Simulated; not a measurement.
Program: an electronic-structure code.

The input (input.yaml):

```yaml
accuracy: low
crystal:
  lattice:
    - [6.98, 0.0, 0.0]
    - [0.0, 6.98, 0.0]
    - [0.0, 0.0, 6.98]
  atoms:
    - { symbol: Li, position: [0.00456865, -0.01379791, -0.05649474] }
    - { symbol: Li, position: [0.52814848, -0.00686791, 0.00603449] }
    - { symbol: Li, position: [0.0336354, 0.51325455, -0.05170447] }
    - { symbol: Li, position: [-0.06321594, -0.0317868, 0.50711853] }
    - { symbol: Li, position: [0.29635923, 0.26778125, 0.20508466] }
    - { symbol: Li, position: [0.47534912, 0.53879112, 0.04551977] }
    - { symbol: Li, position: [0.54657448, -0.04013505, 0.41631125] }
    - { symbol: Li, position: [0.74056085, 0.26562323, 0.25512006] }
    - { symbol: Li, position: [0.00636896, 0.49192716, 0.47013635] }
    - { symbol: Li, position: [0.20026077, 0.82946694, 0.2216062] }
    - { symbol: Li, position: [0.24640192, 0.27459416, 0.69571305] }
    - { symbol: Li, position: [0.51767941, 0.53469991, 0.47328811] }
    - { symbol: Li, position: [0.85007575, 0.68452987, 0.19770239] }
    - { symbol: Li, position: [0.72923239, 0.2849461, 0.70222103] }
    - { symbol: Li, position: [0.25953962, 0.74507162, 0.73884284] }
    - { symbol: Li, position: [0.68227409, 0.73228654, 0.76168508] }
basis:
  ecutwfc: 420.0
kpoints:
  mp_grid: { grid: [3, 3, 3] }
hamiltonian:
  xc: pbe
  dispersion: d3bj
scf:
  occupations: { method: fermi_dirac, width: 0.11 }
  lower_state_search: "off"
  max_iter: 63
md:
  timestep: 1.5
  n_steps: 25
  ensemble: nvt_langevin
  initial_velocities: maxwell_boltzmann
  seed: 328368
  friction: 0.02
```

Command:

```bash
$ dft run input.yaml --threads 1 --pin off --max-ram 3072MiB --backend cpu --events-out ev --progress --plain --runs-dir out
```

What happens when this is run?

The program refused the input.

```
Error: invalid value for `md.temperature`: is required — the nvt_* ensembles, npt_langevin and the maxwell_boltzmann velocity draw need a target temperature in K
```

Timing: the PBE-D3(BJ) dynamics run behind this (16 atoms in its input) lasted 0.03 s of wall time on one thread of Intel Xeon Platinum 8259CL (Skylake/Cascade Lake). The host was shared with other jobs. The program was a development build.
